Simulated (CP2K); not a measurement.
# PM6 run of CH7SbSi (SMILES [CH3][SbH][SiH3])

What is the vertical singlet–triplet gap of CH7SbSi at PM6? 

The results are computed with CP2K 2026.2.

3 further runs of the same task are left out: 3 set aside as unsound or not needed.

### 1 The structure to begin with

The species is CH7SbSi (10 atoms), meant as a singlet with charge 0. SMILES: `[CH3][SbH][SiH3]`. The shape comes from GFN2-xTB, which is rough for such elements, and wasn't checked as a minimum.

Bond lengths: C1–Sb2 2.161 Å, Sb2–Si3 2.548 Å, C1–H4 1.084 Å, C1–H5 1.085 Å, C1–H6 1.084 Å, Sb2–H7 1.706 Å, Si3–H8 1.461 Å, Si3–H9 1.464 Å, Si3–H10 1.463 Å. Some angles: C1–Sb2–Si3 93.3°, C1–Sb2–H7 92.1°, Si3–Sb2–H7 90.8°, Sb2–C1–H4 110.8°, Sb2–C1–H5 109.2°, Sb2–C1–H6 110.2°, Sb2–Si3–H8 109.9°, Sb2–Si3–H9 108.9°, Sb2–Si3–H10 115.5°, H4–C1–H5 109.1°.

### 2 Energy and gradient at PM6

File qs.inp:

```
&GLOBAL
  PROJECT qs
  RUN_TYPE ENERGY_FORCE
  PRINT_LEVEL MEDIUM
&END GLOBAL

&FORCE_EVAL
  METHOD Quickstep
  &DFT
    CHARGE 0
    MULTIPLICITY 1
    &QS
      METHOD PM6
      EPS_DEFAULT 1.0E-10
      &SE
        &COULOMB
          CUTOFF [angstrom] 50
          RC_RANGE [angstrom] 0
        &END COULOMB
        &EXCHANGE
          CUTOFF [angstrom] 50
          RC_RANGE [angstrom] 0
        &END EXCHANGE
      &END SE
    &END QS
    &POISSON
      PERIODIC NONE
      POISSON_SOLVER ANALYTIC
    &END POISSON
    &SCF
      SCF_GUESS ATOMIC
      EPS_SCF 1.0E-07
      MAX_SCF 40
      &OT ON
        MINIMIZER DIIS
        PRECONDITIONER FULL_ALL
      &END OT
      &OUTER_SCF
        EPS_SCF 1.0E-07
        MAX_SCF 5
      &END OUTER_SCF
    &END SCF
    &PRINT
      &MOMENTS
        PERIODIC F
        REFERENCE COM
        MAX_MOMENT 1
      &END MOMENTS
      &MO_CUBES
        NLUMO 5
        NHOMO -1
        WRITE_CUBE F
      &END MO_CUBES
      &HIRSHFELD OFF
      &END HIRSHFELD
    &END PRINT
  &END DFT
  &SUBSYS
    &CELL
      ABC [angstrom] 13.5 14.1 14.2
      PERIODIC NONE
    &END CELL
    &COORD
      SCALED T
      C    0.42103333   0.60812340   0.43534824
      Sb   0.44471852   0.45740213   0.41956655
      Si   0.55340963   0.44688156   0.56585880
      H    0.49043704   0.64454184   0.44822923
      H    0.37142889   0.62051277   0.49416092
      H    0.38728593   0.63691631   0.37226725
      H    0.54650222   0.47495887   0.35048486
      H    0.60430444   0.35545816   0.56823204
      H    0.49034000   0.45247021   0.64951514
      H    0.62857111   0.52104681   0.57509472
    &END COORD
  &END SUBSYS
  &PRINT
    &FORCES ON
    &END FORCES
  &END PRINT
&END FORCE_EVAL
```

The run is started by

```
$ OMP_NUM_THREADS=1 cp2k.psmp -i qs.inp > qs.out 2>&1
```

Log:

```text
CP2K| version string:                                       CP2K version 2026.2
[...]
 GLOBAL| Method name                                                        CP2K
[...]
 GLOBAL| Run type                                                   ENERGY_FORCE
[...]
                             - Atoms:                                         10
[...]
                             - Spherical basis functions:                     29
[...]
 Number of electrons:                                                         20
[...]
     1 OT DIIS     0.15E+00    0.0     0.27949223       -11.3564941524 -1.14E+01
[...]
     9 OT DIIS     0.15E+00    0.0     0.00000004       -15.3199282455 -8.28E-13
  *** SCF run converged in     9 steps ***
  Core-core repulsion energy [eV]:                            862.66977294118601
  Core Hamiltonian energy [eV]:                              -636.37952629871984
  Two-electron integral energy [eV]:                        -1286.33338957377919
  Electronic energy [eV]:                                   -1279.54622108560920
  Total energy [eV]:                                         -416.87644814442325
  Atomic reference energy [eV]:                               416.54409840374637
  Heat of formation [kcal/mol]:                                -7.66416769902952
[...]
 SE_DIPOLE| Moment [Debye]          0.07244290      -0.22108719       1.36575871
 SE_DIPOLE| Derivative [a.u.]       0.00000000       0.00000000       0.00000000
 *** WARNING in qs_scf_post_se.F:140 :: Printing of MO cube files not ***
 *** implemented for Semi-Empirical method.                           ***
 ENERGY| Total FORCE_EVAL ( QS ) energy [hartree]            -15.319928245545089
 FORCES| Atomic forces [hartree/bohr]
 FORCES|   Atom     x               y               z               |f|
 FORCES|      1 -2.31484502E-03 -1.70258882E-02 -4.74411634E-04   1.71890792E-02
 FORCES|      2  5.62046231E-03 -1.17847579E-02 -4.76687216E-03   1.38993952E-02
 FORCES|      3 -1.30033436E-02 -1.98385650E-03 -9.11501747E-03   1.60033176E-02
 FORCES|      4  8.17802451E-04  1.39505978E-02  1.16767947E-03   1.40232469E-02
 FORCES|      5 -4.89608969E-03  1.32227545E-02  4.92620770E-03   1.49358780E-02
 FORCES|      6 -3.24860405E-03  1.20461630E-02 -3.11072226E-03   1.28584628E-02
 FORCES|      7  2.37711051E-03 -4.59349287E-03 -8.97151297E-03   1.03556205E-02
 FORCES|      8  9.44779434E-03 -1.36396228E-02  2.71974619E-03   1.68136001E-02
 FORCES|      9 -5.44704454E-03  3.97537130E-04  1.56340089E-02   1.65605122E-02
 FORCES|     10  1.06467573E-02  9.41056594E-03  1.99089422E-03   1.43483746E-02
 FORCES| Sum     0.00000000E+00  5.55111512E-17 -4.85722573E-17
 FORCES| Total atomic force                                       7.37614540E-17
[...]
```

It took 1.4 s on 1 thread of AMD EPYC 7B13 (Zen 3), shared host; peak memory 0.19 GiB.

### 3 The triplet, same level

File calc.inp:

```
&GLOBAL
  PROJECT_NAME calc
  RUN_TYPE ENERGY_FORCE
  PRINT_LEVEL MEDIUM
&END GLOBAL

&FORCE_EVAL
  METHOD QUICKSTEP
  &DFT
    MULTIPLICITY 3
    SPIN_POLARIZED T
    &QS
      METHOD PM6
      EPS_DEFAULT 1.0E-10
      &SE
        &COULOMB
          CUTOFF [angstrom] 50
          RC_RANGE [angstrom] 0
        &END COULOMB
        &EXCHANGE
          CUTOFF [angstrom] 50
          RC_RANGE [angstrom] 0
        &END EXCHANGE
      &END SE
    &END QS
    &POISSON
      PERIODIC NONE
      POISSON_SOLVER ANALYTIC
    &END POISSON
    &SCF
      SCF_GUESS ATOMIC
      EPS_SCF 1.0E-07
      MAX_SCF 150
      &DIAGONALIZATION
        ALGORITHM STANDARD
      &END DIAGONALIZATION
      &MIXING
        METHOD DIRECT_P_MIXING
        ALPHA 0.4
      &END MIXING
    &END SCF
    &PRINT
      &MOMENTS
        PERIODIC F
        REFERENCE COM
        MAX_MOMENT 1
      &END MOMENTS
      &MO ON
        ENERGIES T
        OCCUPATION_NUMBERS T
        NDIGITS 6
        &EACH
          QS_SCF 0
        &END EACH
        ADD_LAST NUMERIC
      &END MO
      &HIRSHFELD OFF
      &END HIRSHFELD
    &END PRINT
  &END DFT
  &SUBSYS
    &CELL
      ABC 13.5 14.1 14.2
      PERIODIC NONE
    &END CELL
    &COORD
      SCALED T
      C    0.42103333   0.60812340   0.43534824
      Sb   0.44471852   0.45740213   0.41956655
      Si   0.55340963   0.44688156   0.56585880
      H    0.49043704   0.64454184   0.44822923
      H    0.37142889   0.62051277   0.49416092
      H    0.38728593   0.63691631   0.37226725
      H    0.54650222   0.47495887   0.35048486
      H    0.60430444   0.35545816   0.56823204
      H    0.49034000   0.45247021   0.64951514
      H    0.62857111   0.52104681   0.57509472
    &END COORD
  &END SUBSYS
  &PRINT
    &FORCES ON
    &END FORCES
  &END PRINT
&END FORCE_EVAL
```

The run is started by

```
$ OMP_NUM_THREADS=1 cp2k.psmp -i calc.inp -o calc.out
```

Log:

```text
CP2K| version string:                                       CP2K version 2026.2
[...]
 GLOBAL| Method name                                                        CP2K
[...]
 GLOBAL| Run type                                                   ENERGY_FORCE
[...]
                             - Atoms:                                         10
[...]
                             - Spherical basis functions:                     29
[...]
 Number of electrons:                                                         11
[...]
     1 P_Mix/Diag. 0.40E+00    0.0     0.42185688       -10.4723095036 -1.05E+01
[...]
    38 DIIS/Diag.  0.71E-07    0.0     0.00000008       -15.2181857343 -1.74E-13
  *** SCF run converged in    38 steps ***
  Core-core repulsion energy [eV]:                            862.66977294118601
  Core Hamiltonian energy [eV]:                              -631.90592638387329
  Two-electron integral energy [eV]:                        -1289.74348034994136
  Electronic energy [eV]:                                   -1276.77766655884375
  Total energy [eV]:                                         -414.10789361765791
  Atomic reference energy [eV]:                               416.54409840374637
  Heat of formation [kcal/mol]:                                56.18022144904283
[...]
 SE_DIPOLE| Moment [Debye]          3.04786256       0.62113969       4.11956813
 SE_DIPOLE| Derivative [a.u.]       0.00000000       0.00000000       0.00000000
 ENERGY| Total FORCE_EVAL ( QS ) energy [hartree]            -15.218185734346118
 FORCES| Atomic forces [hartree/bohr]
 FORCES|   Atom     x               y               z               |f|
 FORCES|      1 -1.30819893E-02 -2.38443407E-02 -6.44956044E-03   2.79515270E-02
 FORCES|      2  8.61193441E-03  3.23315178E-03 -1.10763264E-02   1.43980447E-02
 FORCES|      3 -8.03012923E-03 -7.23899840E-03  3.33536450E-03   1.13141827E-02
 FORCES|      4  4.05910488E-03  1.09423024E-02  2.12880214E-03   1.18634781E-02
 FORCES|      5 -3.95440072E-03  1.36538582E-02  6.03704163E-03   1.54438014E-02
 FORCES|      6 -2.45526503E-03  1.42262890E-02 -2.14984385E-03   1.45958026E-02
 FORCES|      7 -3.49141477E-04 -7.85439853E-03 -1.25084527E-02   1.47741283E-02
 FORCES|      8  1.07903389E-02 -1.71286310E-02  2.46303603E-03   2.03933312E-02
 FORCES|      9 -8.34130347E-03  5.78435834E-04  1.80912217E-02   1.99299833E-02
 FORCES|     10  1.27508511E-02  1.34323314E-02  1.28717349E-04   1.85210232E-02
 FORCES| Sum    -1.45716772E-16 -9.71445147E-17  6.93889390E-18
 FORCES| Total atomic force                                       1.75267175E-16
[...]
```

It took 1 s on 1 thread of AMD EPYC 7B13 (Zen 3), shared host; peak memory 0.19 GiB.

### 4 What came out

Level: PM6.

| quantity | value |
| --- | --- |
| singlet: total energy | -15.31993 Eh |
| singlet: dipole moment | 1.39 D |
| singlet: heat of formation at this unrelaxed shape | -7.7 kcal/mol |
| singlet: largest force on an atom | 0.884 eV/Å |
| triplet: total energy | -15.21819 Eh |
| triplet: dipole moment | 5.16 D |
| triplet: HOMO energy (highest over α and β) | -5.91 eV |
| triplet: heat of formation at this unrelaxed shape | 56.2 kcal/mol |
| triplet: largest force on an atom | 1.437 eV/Å |
| vertical energy of the triplet above the singlet | 2.769 eV |

What this shows: At this shape the triplet lies 2.77 eV (64 kcal/mol) above the singlet. The largest force (singlet) is 0.88 eV/Å: the shape isn't a stationary point for this species at this level.
